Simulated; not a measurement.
# Ti4S: the cost of one run

Computed with an electronic-structure code (DFT PBE, scalar-relativistic, plane waves, PAW, unless a step's input says otherwise).

3 further runs of the same task are left out: 1 for a known fault of the program, 2 set aside as unsound or not needed.

### Step 1. Starting point

Symmetry: Pmm2, No. 25, orthorhombic system. Conventional cell: a = 2.908 Å, b = 4.112 Å, c = 19.654 Å, α = 90.00°, β = 90.00°, γ = 90.00°. Ti (site symmetry mm2) is surrounded by 7 Ti at 2.76 to 2.91 Å. Ti (site symmetry mm2) has 11 Ti at 2.70 to 2.91 Å as nearest neighbours. Ti (site symmetry mm2) is surrounded by 11 Ti at 2.76 to 2.91 Å. Around Ti (site symmetry mm2) lie 1 S at 2.66 Å and 7 Ti at 2.70 to 2.91 Å. Around S (site symmetry mm2) lie 1 Ti at 2.66 Å.

Coordinates:

```
CELL_PARAMETERS angstrom
2.90754 0.00000 0.00000
0.00000 4.11189 0.00000
0.00000 0.00000 19.65357
ATOMIC_POSITIONS crystal
Ti 0.50000 0.50000 0.20353
Ti 0.00000 0.00000 0.27750
Ti 0.50000 0.50000 0.34395
Ti 0.00000 0.00000 0.41486
S 0.00000 0.00000 0.55021
```

This is the geometry of the first run shown, built on a cell relaxed beforehand with the same method.

### Step 2. The scan

Atoms count from 1 in the order of the input.

S is moved over the surface cell; relaxed at each place: the height of the adsorbate's atoms; substrate rigid; the origin of the map has the adsorbate above Ti4.

First coordinate, position of S5 along the first surface vector, from above Ti4: 6 values from 0.000 to 0.833, periodic. Second coordinate, position of S5 along the second surface vector, from above Ti4: 10 values from 0.0 to 0.9, periodic.

Relaxed at each point: the height of the adsorbate's atoms; substrate rigid. Points are written as (first, second).

The two vectors of the plane (Å): (2.908, 0.000, 0.000); (0.000, 4.112, 0.000).

### Step 3. Grid point (0/6, 0/10) of the map's two axes

Contents of input.yaml:

```yaml
crystal:
  lattice:
    - [2.9075446931, 0.0, 0.0]
    - [0.0, 4.1118891382, 0.0]
    - [0.0, 0.0, 19.6535692527]
  atoms:
    - { symbol: Ti, position: [0.5, 0.5, 0.2035253723] }
    - { symbol: Ti, position: [0.0, 0.0, 0.2774952618] }
    - { symbol: Ti, position: [0.5, 0.5, 0.3439484692] }
    - { symbol: Ti, position: [0.0, 0.0, 0.4148645545] }
    - { symbol: S, position: [0.0, 0.0, 0.5502089271] }
basis:
  ecutwfc: 420
kpoints:
  mp_grid: { grid: [9, 7, 1] }
hamiltonian:
  xc: pbe
  pseudopotentials: { kind: paw, paw: { folder: soft_1 } }
scf:
  occupations: { method: gaussian, width: 0.1 }
output:
  forces: true
  eigenvalues: true
relax:
  adjacent_minimum: "off"
  f_tol: 0.025
  max_steps: 16
  constraints: [{ sites: [0, 1, 2, 3] }, { sites: [4], fix: xy }]
efield:
  axis: 3
  dipole_correction: true
  ramp_width: 0.04
```

Run with:

```sh
> dft run input.yaml --threads 1 --pin off --max-ram 3072MiB --backend cpu --events-out ev --progress --plain --runs-dir out
```

What time and memory should one allow on 1 thread of Arm Neoverse N1, shared host?

About 2.8 min, with a peak of 0.45 GiB.
